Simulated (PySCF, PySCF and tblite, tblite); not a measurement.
**C8H11+: a path driven as rotation about a bond, and NMR exchange**

Aim: the barrier and rate of rotation about a bond in C8H11+ (`C=C(C)[C@H](C)[c+]1cc1`), and what it does to NMR lines.

Programs: PySCF 2.14.0 with density-fitted response routines of our own, and tblite 0.8.0. All values are computed, except where a source is named. Atoms count from 0 throughout.

## 1. The molecule as given

19 atoms, charge 1, multiplicity 1; geometry from: force field or distance geometry start.

Bonds of the start (Å): C0–C1 1.35, C0–H8 1.09, C0–H9 1.08, C1–C2 1.49, C1–C3 1.53, C2–H10 1.11, C2–H11 1.10, C2–H12 1.09, C3–C4 1.52, C3–C5 1.50, C3–H13 1.09, C4–H14 1.10, C4–H15 1.09, C4–H16 1.09, C5–C6 1.43, C5–C7 1.43, C6–C7 1.32, C6–H17 1.07, C7–H18 1.07.

## 2. GFN2-xTB relaxation, start minimum

What the job is given:

```
{"job": {"xc": "GFN2-xTB", "basis": "xTB", "kind": "relax"}, "charge": 1, "multiplicity": 1}
C     -0.921300    -0.988100     1.590100
C     -0.749300     0.046100     0.731700
C     -1.437400     1.351400     0.966700
C      0.162000    -0.007900    -0.495200
C     -0.620300    -0.559000    -1.680600
C      1.395700    -0.837500    -0.272600
C      2.544400    -0.352400     0.417300
C      2.653000    -0.540600    -0.882000
H     -1.577900    -0.903500     2.455500
H     -0.442900    -1.944300     1.451400
H     -2.073200     1.603400     0.097500
H     -2.099200     1.330000     1.847000
H     -0.719900     2.157600     1.119500
H      0.470500     1.013300    -0.730700
H     -1.513800     0.057600    -1.882700
H     -0.008200    -0.540100    -2.583800
H     -0.946100    -1.587700    -1.522600
H      2.835600     0.532400     0.937100
H      3.038600     0.178600    -1.571100
```

On the command line:

```sh
$ OMP_NUM_THREADS=1 python ens_run.py task.json out
```

This one command runs the whole study; its stages follow in the order run.

Standard output:

```text
step      E/eV     max force
  0    -600.35871    2.776
  1    -600.69566    2.646
  2    -601.01944    3.237
  3    -601.41722    1.926
  4    -601.76529    1.599
  5    -602.01601    1.563
  6    -602.21907    1.980
  7    -602.47247    1.337
  8    -602.55409    0.829
  9    -602.58521    0.996
 10    -602.61774    0.538
 11    -602.66907    0.447
 12    -602.70009    0.406
 13    -602.73735    0.404
 14    -602.76769    0.400
 15    -602.78756    0.337
 16    -602.79831    0.257
 17    -602.80659    0.201
 18    -602.81566    0.275
 19    -602.82648    0.332
 20    -602.83754    0.280
 21    -602.84771    0.213
 22    -602.85772    0.252
 23    -602.86969    0.270
 24    -602.88432    0.367
 25    -602.89899    0.367
 26    -602.91084    0.260
 27    -602.91924    0.172
 28    -602.92581    0.172
 29    -602.93125    0.187
 30    -602.93552    0.167
 31    -602.93899    0.132
 32    -602.94213    0.119
 33    -602.94409    0.105
 34    -602.94563    0.104
 35    -602.94678    0.083
 36    -602.94785    0.067
 37    -602.94883    0.098
 38    -602.94973    0.108
 39    -602.95055    0.089
 40    -602.95123    0.055
 41    -602.95181    0.052
 42    -602.95237    0.068
 43    -602.95298    0.084
 44    -602.95361    0.073
 45    -602.95423    0.060
 46    -602.95487    0.067
 47    -602.95563    0.095
 48    -602.95659    0.094
 49    -602.95757    0.073
 50    -602.95838    0.063
 51    -602.95906    0.067
 52    -602.95978    0.073
 53    -602.96054    0.075
 54    -602.96121    0.064
 55    -602.96175    0.058
 56    -602.96228    0.064
 57    -602.96297    0.092
 58    -602.96377    0.090
 59    -602.96445    0.063
 60    -602.96496    0.062
 61    -602.96550    0.063
 62    -602.96622    0.085
 63    -602.96708    0.091
 64    -602.96778    0.053
 65    -602.96820    0.061
 66    -602.96863    0.059
 67    -602.96911    0.054
 68    -602.96970    0.065
 69    -602.97022    0.050
 70    -602.97072    0.063
 71    -602.97128    0.068
 72    -602.97202    0.085
 73    -602.97297    0.098
 74    -602.97375    0.097
 75    -602.97436    0.082
 76    -602.97497    0.069
 77    -602.97579    0.083
 78    -602.97667    0.126
 79    -602.97788    0.079
 80    -602.97870    0.066
 81    -602.97912    0.070
 82    -602.97973    0.071
 83    -602.98054    0.076
 84    -602.98116    0.061
 85    -602.98181    0.088
 86    -602.98263    0.060
 87    -602.98349    0.059
 88    -602.98434    0.063
 89    -602.98521    0.068
 90    -602.98592    0.063
 91    -602.98646    0.065
 92    -602.98698    0.136
 93    -602.98778    0.106
 94    -602.98946    0.089
 95    -602.99077    0.100
 96    -602.99210    0.090
 97    -602.99265    0.182
 98    -602.99441    0.100
 99    -602.99586    0.084
100    -602.99764    0.161
101    -602.99896    0.096
102    -603.00021    0.100
103    -603.00193    0.262
104    -603.00388    0.104
105    -603.00549    0.080
106    -603.00762    0.290
107    -603.00938    0.095
108    -603.01050    0.074
109    -603.01172    0.254
110    -603.01271    0.046
111    -603.01296    0.047
112    -603.01347    0.130
113    -603.01385    0.098
114    -603.01451    0.047
115    -603.01483    0.037
116    -603.01526    0.051
117    -603.01571    0.059
118    -603.01628    0.063
119    -603.01696    0.074
120    -603.01788    0.093
121    -603.01853    0.127
122    -603.02000    0.091
123    -603.02113    0.084
124    -603.02298    0.094
125    -603.02395    0.086
126    -603.02559    0.073
127    -603.02652    0.084
128    -603.02709    0.062
129    -603.02805    0.083
130    -603.02932    0.067
131    -603.03031    0.058
132    -603.03122    0.065
133    -603.03205    0.089
134    -603.03275    0.083
135    -603.03331    0.069
136    -603.03384    0.059
137    -603.03440    0.053
138    -603.03488    0.055
139    -603.03531    0.044
140    -603.03576    0.050
141    -603.03635    0.056
142    -603.03726    0.078
143    -603.03870    0.092
144    -603.04069    0.094
145    -603.04306    0.106
146    -603.04574    0.119
147    -603.04877    0.172
148    -603.05211    0.152
149    -603.05606    0.107
150    -603.05914    0.098
151    -603.06088    0.183
152    -603.06454    0.130
153    -603.06754    0.139
154    -603.07224    0.109
155    -603.07491    0.139
156    -603.07726    0.130
157    -603.07961    0.088
158    -603.08111    0.112
159    -603.08223    0.068
160    -603.08309    0.066
161    -603.08361    0.048
162    -603.08399    0.044
163    -603.08430    0.035
164    -603.08450    0.032
165    -603.08471    0.046
166    -603.08494    0.042
167    -603.08516    0.041
168    -603.08536    0.044
169    -603.08557    0.035
170    -603.08576    0.029
171    -603.08591    0.027
172    -603.08604    0.030
173    -603.08618    0.026
174    -603.08638    0.032
175    -603.08663    0.029
176    -603.08687    0.029
177    -603.08706    0.030
178    -603.08726    0.031
179    -603.08755    0.036
180    -603.08791    0.049
181    -603.08821    0.029
182    -603.08842    0.028
183    -603.08856    0.028
184    -603.08868    0.021
185    -603.08875    0.020
186    -603.08878    0.016
187    -603.08881    0.012
188    -603.08883    0.010
189    -603.08887    0.013
190    -603.08890    0.017
191    -603.08893    0.014
192    -603.08896    0.014
193    -603.08899    0.013
194    -603.08901    0.011
195    -603.08902    0.008
196    -603.08903    0.007
197    -603.08904    0.008
198    -603.08905    0.008
199    -603.08906    0.008
200    -603.08906    0.005
201    -603.08906    0.005
202    -603.08907    0.007
203    -603.08908    0.011
204    -603.08909    0.012
205    -603.08910    0.009
206    -603.08910    0.007
207    -603.08911    0.008
208    -603.08913    0.009
209    -603.08914    0.010
210    -603.08917    0.011
211    -603.08919    0.010
212    -603.08921    0.008
213    -603.08922    0.007
214    -603.08923    0.007
215    -603.08924    0.009
216    -603.08925    0.007
217    -603.08926    0.007
218    -603.08927    0.007
219    -603.08927    0.006
220    -603.08928    0.008
221    -603.08929    0.006
222    -603.08929    0.005
223    -603.08930    0.005
224    -603.08930    0.004
225    -603.08930    0.003
```

It took 5.7 s on 1 thread of Intel Xeon at 2.50GHz, shared host.

The energy fell by 2.731 eV, and the atoms moved 0.87 Å (root mean square).

## 3. Relaxed scan, rotation

What the job is given:

```
{"job": {"xc": "GFN2-xTB", "basis": "xTB", "coordinate": [["t", [6, 5, 3, 1], 0.16666666666666666], ["t", [6, 5, 3, 4], 0.16666666666666666], ["t", [6, 5, 3, 13], 0.16666666666666666], ["t", [7, 5, 3, 1], 0.16666666666666666], ["t", [7, 5, 3, 4], 0.16666666666666666], ["t", [7, 5, 3, 13], 0.16666666666666666]], "kind": "drive"}, "charge": 1, "multiplicity": 1}
C     -0.945058    -1.139280     1.025174
C     -0.729271     0.089706     0.573562
C     -1.095886     1.335057     1.304339
C     -0.102311     0.330871    -0.834355
C     -0.575309    -0.616468    -1.927831
C      1.223304     0.117063    -0.347474
C      2.363507     0.537988     0.361412
C      2.301041    -0.743085    -0.067395
H     -1.469673    -1.298731     1.951923
H     -0.660167    -2.027100     0.488868
H     -1.884042     1.864360     0.769208
H     -1.457372     1.101868     2.301821
H     -0.246080     2.010155     1.391910
H     -0.286248     1.372156    -1.107939
H     -1.658515    -0.577691    -1.999021
H     -0.158829    -0.307702    -2.883332
H     -0.275280    -1.642039    -1.737732
H      2.895878     1.309652     0.870094
H      2.750507    -1.707531    -0.140694
```

Standard output:

```text
point  coordinate     E/eV
  0     18.600     -603.06398
  1     33.600     -603.01557
  2     48.700     -602.97367
  3     63.700     -602.94103
  4     78.800     -602.91290
  5     93.900     -602.89600
  6    109.000     -602.89405
  7    124.100     -602.90207
  8    139.400     -602.93318
  9    154.600     -602.99618
 10    169.400     -603.05890
 11    184.000     -603.08612
```

Wall time 13 s (1 thread of Intel Xeon at 2.50GHz, shared host).

The highest point is number 6, 3.9 kcal/mol above the first.

## 4. Nudged elastic band, leg 1

The job, as its differences from that of step 3:

```diff
@@ -1,2 +1,2 @@
-{"job": {"xc": "GFN2-xTB", "basis": "xTB", "coordinate": [["t", [6, 5, 3, 1], 0.16666666666666666], ["t", [6, 5, 3, 4], 0.16666666666666666], ["t", [6, 5, 3, 13], 0.16666666666666666], ["t", [7, 5, 3, 1], 0.16666666666666666], ["t", [7, 5, 3, 4], 0.16666666666666666], ["t", [7, 5, 3, 13], 0.16666666666666666]], "kind": "drive"}, "charge": 1, "multiplicity": 1}
+{"job": {"xc": "GFN2-xTB", "basis": "xTB", "kind": "neb"}, "charge": 1, "multiplicity": 1}
 C     -0.945058    -1.139280     1.025174
```

Standard output:

```text
image   E - E0 / eV
  0       0.0000
  1       0.0732
  2       0.1481
  3       0.1961
  4       0.1744
  5       0.0803
  6       0.0000
```

It took 5.9 s on 1 thread of Intel Xeon at 2.50GHz, shared host; peak memory 0.19 GiB.

The highest point is number 3, 4.5 kcal/mol above the first.

## 5. Saddle search, leg 1

What the job is given:

```
{"job": {"xc": "GFN2-xTB", "basis": "xTB", "kind": "saddle"}, "charge": 1, "multiplicity": 1}
C     -1.249676    -0.946754     1.221735
C     -0.888921     0.184848     0.643262
C     -1.223831     1.537949     1.185169
C     -0.063979     0.209631    -0.638737
C     -0.442466    -0.894287    -1.666409
C      1.339230     0.058122    -0.372568
C      2.378164    -0.291316     0.494302
C      2.671394     0.042923    -0.793646
H     -1.828839    -0.947266     2.127206
H     -1.007952    -1.914319     0.818454
H     -1.890627     2.070571     0.507617
H     -1.720566     1.449139     2.145921
H     -0.326083     2.143243     1.310802
H     -0.212555     1.168420    -1.155197
H     -1.516281    -0.845673    -1.822055
H      0.059348    -0.735496    -2.616562
H     -0.193143    -1.883300    -1.294515
H      2.713157    -0.586568     1.464790
H      3.403625     0.180132    -1.559569
```

Standard output:

```text
step      E/eV     max force
  0    -602.89320   0.0559
  1    -602.89548   0.0608
  2    -602.89504   0.1939
  3    -602.89524   0.0361
  4    -602.89477   0.0135
  5    -602.89300   0.0405
  6    -602.89448   0.0122
  7    -602.89416   0.0253
  8    -602.89403   0.0348
  9    -602.89421   0.0495
 10    -602.89453   0.0428
 11    -602.89511   0.0428
 12    -602.89622   0.0974
 13    -602.89559   0.0266
 14    -602.89632   0.0350
 15    -602.89720   0.0411
 16    -602.89838   0.0331
 17    -602.90017   0.0617
 18    -602.90176   0.0904
 19    -602.90262   0.0384
 20    -602.90612   0.0797
 21    -602.90178   0.0185
 22    -602.90071   0.0322
 23    -602.89970   0.0496
 24    -602.89936   0.0341
 25    -602.89899   0.0775
 26    -602.89915   0.0203
 27    -602.89901   0.0258
 28    -602.89912   0.0267
 29    -602.89935   0.0308
 30    -602.89965   0.0350
 31    -602.90001   0.0258
 32    -602.90073   0.0459
 33    -602.90070   0.0909
 34    -602.90116   0.0095
 35    -602.90240   0.0117
 36    -602.90306   0.0102
 37    -602.90403   0.0271
 38    -602.90346   0.0094
 39    -602.90403   0.0114
 40    -602.90462   0.0139
 41    -602.90527   0.0109
 42    -602.90688   0.0117
 43    -602.90852   0.0183
 44    -602.90958   0.0117
 45    -602.91194   0.0204
 46    -602.91389   0.0158
 47    -602.91611   0.0584
 48    -602.91465   0.0131
 49    -602.91651   0.0122
 50    -602.91905   0.0176
 51    -602.92148   0.0121
 52    -602.92449   0.0276
 53    -602.92700   0.0288
 54    -602.92809   0.0932
 55    -602.92699   0.0309
 56    -602.92748   0.0207
 57    -602.92859   0.0095
 58    -602.92951   0.0304
 59    -602.92898   0.0046
 60    -602.92959   0.0095
 61    -602.93007   0.0037
 62    -602.93046   0.0097
 63    -602.93056   0.0062
 64    -602.93056   0.0010
lowest wavenumbers (cm-1): -43.6 55.2 116.1 147.0 159.4 204.9
```

It took 51 s on 1 thread of Intel Xeon at 2.50GHz, shared host; peak memory 0.19 GiB.

Point group C1; 1 imaginary mode, 44i cm⁻¹, carried by C7, C6, H18, H17. Steps downhill from it reached both ends.

[end of part 1 of 2]
